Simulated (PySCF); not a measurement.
# C3H4OSi (SMILES O=C1C=C[SiH2]1): MP2/pc-0

Aim: the vertical ionisation energy of C3H4OSi at MP2/pc-0, from 2 runs. The job is set up through a Python script.

The calculation is run with PySCF 2.14.0.

## (1) Starting point

C3H4OSi: 9 atoms, total charge 0, spin state singlet. As SMILES, `O=C1C=C[SiH2]1`. The coordinates come from a GFN2-xTB relaxation.

Bond lengths: O1–C2 1.204 Å, C2–C3 1.479 Å, C3–C4 1.345 Å, C2–Si5 1.952 Å, C4–Si5 1.903 Å, C3–H6 1.079 Å, C4–H7 1.079 Å, Si5–H8 1.459 Å, Si5–H9 1.459 Å. Some angles: O1–C2–C3 130.7°, O1–C2–Si5 138.8°, C3–C2–Si5 90.5°, C2–C3–C4 102.8°, C3–C4–Si5 96.9°, C2–Si5–C4 69.9°, C2–C3–H6 127.2°, C4–C3–H6 130.0°, C3–C4–H7 125.8°, Si5–C4–H7 137.3°.

## (2) The energy at MP2/pc-0

File run.py:

```python
from pyscf import gto, scf, mp

system = gto.Mole()
system.atom = [
    ('O', (1.689500, -0.761350, 1.505080)),
    ('C', (0.863970, -0.365940, 0.722240)),
    ('C', (1.018560, 0.297940, -0.590340)),
    ('C', (-0.254720, 0.495500, -0.975980)),
    ('Si', (-1.079130, -0.280710, 0.554080)),
    ('H', (1.941720, 0.549450, -1.089640)),
    ('H', (-0.569890, 0.962890, -1.895600)),
    ('H', (-1.805750, 0.630600, 1.432020)),
    ('H', (-1.804260, -1.528380, 0.338150)),
]
system.verbose = 4
system.basis = 'pc-0'
system.max_memory = 1860
system.build()

mf = scf.RHF(system)
mf.conv_tol = 1e-10
mf.kernel()
if not mf.converged:
    mf = mf.newton().run(mf.mo_coeff, mf.mo_occ)

pt = mp.MP2(mf, frozen=9).run()
energy = pt.e_tot
print('E(%s) = %.9f' % ('MP2', energy))
```

Run with:

```console
$ OMP_NUM_THREADS=1 python run.py
```

The program printed:

```text
PySCF version 2.14.0

[... 69 lines left out ...]
converged SCF energy = -478.913175870046
[... 1 line left out ...]
******** <class 'pyscf.mp.mp2.RMP2'> ********
nocc = 13, nmo = 48
frozen orbitals 9
E(RMP2) = -479.313639412151  E_corr = -0.400463542105018
E(SCS-RMP2) = -479.309248135289  E_corr = -0.396072265242544
E_corr(same-spin) = -0.0974815214809363
E_corr(oppo-spin) = -0.302982020624082
E(MP2) = -479.313639412
```

It took 0.64 s on 1 thread of Intel Xeon 6975P-C (Granite Rapids), shared host; peak memory 0.13 GiB.

## (3) The doublet cation, same level

File run.py:

```python
from pyscf import gto, scf, mp

system = gto.M(
    atom='''
O      1.689500    -0.761350     1.505080
C      0.863970    -0.365940     0.722240
C      1.018560     0.297940    -0.590340
C     -0.254720     0.495500    -0.975980
Si    -1.079130    -0.280710     0.554080
H      1.941720     0.549450    -1.089640
H     -0.569890     0.962890    -1.895600
H     -1.805750     0.630600     1.432020
H     -1.804260    -1.528380     0.338150
''',
    spin=1,
    verbose=4,
    max_memory=1860,
    charge=1,
    basis='pc-0',
)

mf = scf.UHF(system)
mf.conv_tol = 1e-10
mf.kernel()
if not mf.converged:
    mf = mf.newton().run(mf.mo_coeff, mf.mo_occ)

pt = mp.MP2(mf, frozen=9).run()
e_tot = pt.e_tot
print('Final energy', e_tot)
```

Run with:

```console
$ OMP_NUM_THREADS=1 python run.py
```

The program printed:

```text
PySCF version 2.14.0

[... 129 lines left out ...]
converged SCF energy = -478.617712219877  <S^2> = 0.82097153  2S+1 = 2.0697551
[... 1 line left out ...]
******** <class 'pyscf.mp.ump2.UMP2'> ********
nocc = (np.int64(13), np.int64(12)), nmo = (48, 48)
frozen orbitals 9
E(UMP2) = -478.978098194256  E_corr = -0.360385974378852
E(SCS-UMP2) = -478.972902898987  E_corr = -0.355190679109234
E_corr(same-spin) = -0.0891605655523712
E_corr(oppo-spin) = -0.27122540882648
Final energy -478.97809819425623
```

Wall time 0.82 s (1 thread of Intel Xeon 6975P-C (Granite Rapids), shared host); peak memory 0.14 GiB.

## (4) Outcome

At MP2/pc-0, 9 core orbitals frozen:

| quantity | value |
| --- | --- |
| singlet C3H4OSi: total energy | -479.31364 Eh |
| singlet C3H4OSi: dipole moment (Hartree–Fock density) | 3.79 D |
| singlet C3H4OSi: HOMO energy (Hartree–Fock orbitals) | -10.34 eV |
| singlet C3H4OSi: LUMO energy (Hartree–Fock orbitals) | 2.22 eV |
| singlet C3H4OSi: HOMO–LUMO gap (Hartree–Fock orbitals) | 12.57 eV |
| singlet C3H4OSi: correlation energy (9 core orbitals frozen) | -400.5 mEh |
| doublet cation: total energy | -478.97810 Eh |
| doublet cation: HOMO energy (Hartree–Fock orbitals) (highest over α and β) | -17.10 eV |
| doublet cation: LUMO energy (Hartree–Fock orbitals) (lowest over α and β) | -5.67 eV |
| doublet cation: correlation energy (9 core orbitals frozen) | -360.4 mEh |
| doublet cation: ⟨S²⟩ of the reference determinant | 0.821 |
| vertical ionisation energy (to the doublet cation) | 9.131 eV |

What this shows: Removing an electron at fixed nuclei costs 9.13 eV (211 kcal/mol). Mulliken charges (doublet cation) of the mean-field density run from -0.51 on C4 to +0.91 on Si5; they depend strongly on the basis.
